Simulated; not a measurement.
This script for a short molecular-dynamics run of CH4Cl2Si, SMILES ClC[SiH2]Cl with the program, Python API holds a mistake.

Input file `ch4cl2si.xyz`:
```text
8

Cl   -1.60050    1.54210   -0.16130
C     0.00570    0.93720   -0.20320
Si   -0.04810   -0.85650    0.16100
Cl    1.97840   -1.57480    0.13300
H     0.59420    1.49790    0.51290
H     0.42140    1.16160   -1.19540
H    -0.51820   -1.14290    1.53840
H    -0.74070   -1.62160   -0.84110
```

Script `md_ch4cl2si.py`:
```python
import dft
import numpy as np


def main() -> None:
    geometry = dft.Crystal.molecule_from_extxyz("ch4cl2si.xyz")

    setup = (
        geometry.calculation()
        .basis(gaussian="def2-SVP")
        .functional("B3LYP")
        .occupations("fermi_dirac", width=0.1)
    )
    symbols = [site.symbol for site in geometry.cartesian_sites]
    start = np.array([site.position_ang for site in geometry.cartesian_sites], dtype=float)
    summary = setup.relax(force_tolerance=0.02, max_steps=30).run(threads=1, pin="off").report
    end = np.array(summary["positions_ang"])
    minimum = dft.Crystal.molecule()
    for symbol, place in zip(symbols, end):
        minimum = minimum.atom(symbol, place.tolist())

    setup = (
        minimum.calculation()
        .basis(gaussian="def2-SVP")
        .functional("B3LYP")
        .occupations("fermi_dirac", width=0.1)
        .md("nve", timestep=1.0, steps=30, temperature=500, initial_velocities="maxwell_boltzmann", seed=67)
    )
    frames = []
    done = setup.session().plan().execute(on_event=lambda e: frames.append(e["data"]) if e["event"] == "md_step" else None)
    print("t (fs)   E_pot (eV)      E_kin (eV)   T (K)   d(0-1) (A)")
    for f in frames[::1]:
        xyz = np.array(f["positions_ang"])
        print(f"{f['time_fs']:6.2f} {f['lagrangian_ev']:14.5f} {f['e_kin_ev']:10.5f} {f['temperature_k']:8.1f} {np.linalg.norm(xyz[0] - xyz[1]):9.4f}")
    kept = np.array([f["conserved_ev"] for f in frames])
    print(f"conserved energy moves by at most {1000 * np.ptp(kept):.3f} meV")


if __name__ == "__main__":
    main()
```

```console
$ python md_ch4cl2si.py
Traceback (most recent call last):
  File "md_ch4cl2si.py", line 40, in <module>
    main()
    ~~~~^^
  File "md_ch4cl2si.py", line 16, in main
    summary = setup.relax(force_tolerance=0.02, max_steps=30).run(threads=1, pin="off").report
              ~~~~~~~~~~~~~~~~~~~~~~~~~~~~~~~~~~~~~~~~~~~~~~~~~~~^^^^^^^^^^^^^^^^^^^^^^
  ...
dft.RefusalError: invalid value for `basis.gaussian`: such a run doesn't read scf.occupations; remove what it names
$ echo $?
1
```
(Library frames cut from the traceback.)

Find the fault and give the corrected script.

The fault: in this program a Gaussian-basis run takes no smearing. The cap on steps that the faulty run carried goes too. Mended:

```diff
--- before
+++ after
@@ -11,3 +11,2 @@
         .functional("B3LYP")
-        .occupations("fermi_dirac", width=0.1)
     )
@@ -15,3 +14,3 @@
     start = np.array([site.position_ang for site in geometry.cartesian_sites], dtype=float)
-    summary = setup.relax(force_tolerance=0.02, max_steps=30).run(threads=1, pin="off").report
+    summary = setup.relax(force_tolerance=0.02).run(threads=1, pin="off").report
     end = np.array(summary["positions_ang"])
@@ -25,3 +24,2 @@
         .functional("B3LYP")
-        .occupations("fermi_dirac", width=0.1)
         .md("nve", timestep=1.0, steps=30, temperature=500, initial_velocities="maxwell_boltzmann", seed=67)
```

After the fix:

`python md_ch4cl2si.py` gives:
```text
t (fs)   E_pot (eV)      E_kin (eV)   T (K)   d(0-1) (A)
  0.00   -34016.63813    0.38778    500.0    1.8137
  1.00   -34016.59248    0.34502    444.9    1.8195
  2.00   -34016.50541    0.26484    341.5    1.8247
  3.00   -34016.47343    0.23269    300.0    1.8289
  4.00   -34016.49545    0.24869    320.7    1.8321
  5.00   -34016.48704    0.23881    307.9    1.8345
  6.00   -34016.42080    0.17608    227.0    1.8366
  7.00   -34016.34471    0.10364    133.6    1.8387
  8.00   -34016.31404    0.07395     95.4    1.8409
  9.00   -34016.34403    0.10170    131.1    1.8431
 10.00   -34016.40000    0.15361    198.1    1.8454
 11.00   -34016.42282    0.17476    225.3    1.8474
 12.00   -34016.39360    0.14985    193.2    1.8486
 13.00   -34016.37638    0.13681    176.4    1.8486
 14.00   -34016.42743    0.18379    237.0    1.8471
 15.00   -34016.49106    0.24214    312.2    1.8443
 16.00   -34016.49005    0.24213    312.2    1.8406
 17.00   -34016.43330    0.18973    244.6    1.8368
 18.00   -34016.38373    0.14314    184.6    1.8333
 19.00   -34016.38713    0.14620    188.5    1.8302
 20.00   -34016.43842    0.19408    250.2    1.8278
 21.00   -34016.48565    0.23721    305.9    1.8259
 22.00   -34016.47083    0.22248    286.9    1.8241
 23.00   -34016.40254    0.16046    206.9    1.8219
 24.00   -34016.37265    0.13392    172.7    1.8190
 25.00   -34016.42700    0.18266    235.5    1.8150
 26.00   -34016.48830    0.23926    308.5    1.8106
 27.00   -34016.48460    0.23730    306.0    1.8062
 28.00   -34016.43528    0.19206    247.6    1.8025
 29.00   -34016.40030    0.15942    205.6    1.7996
 30.00   -34016.41638    0.17477    225.3    1.7976
conserved energy moves by at most 11.613 meV
```

Caveats:
- Total energies depend on the basis set; only differences at equal settings carry meaning.
- The trajectory is only some femtoseconds long, so its temperature is not equilibrated; where the script doesn't relax first, it starts from a rough generated geometry.
- b3lyp holds the VWN-RPA fit, as in Gaussian; the form of ORCA and Turbomole is b3lyp5.
- The temperature counts the internal degrees of freedom alone.
- With hydrogen a step over 0.5 fs is long.
- Wall time of the script: 2.1 min on 1 thread of Arm Neoverse V1, on a shared host, peak memory 0.26 GiB.
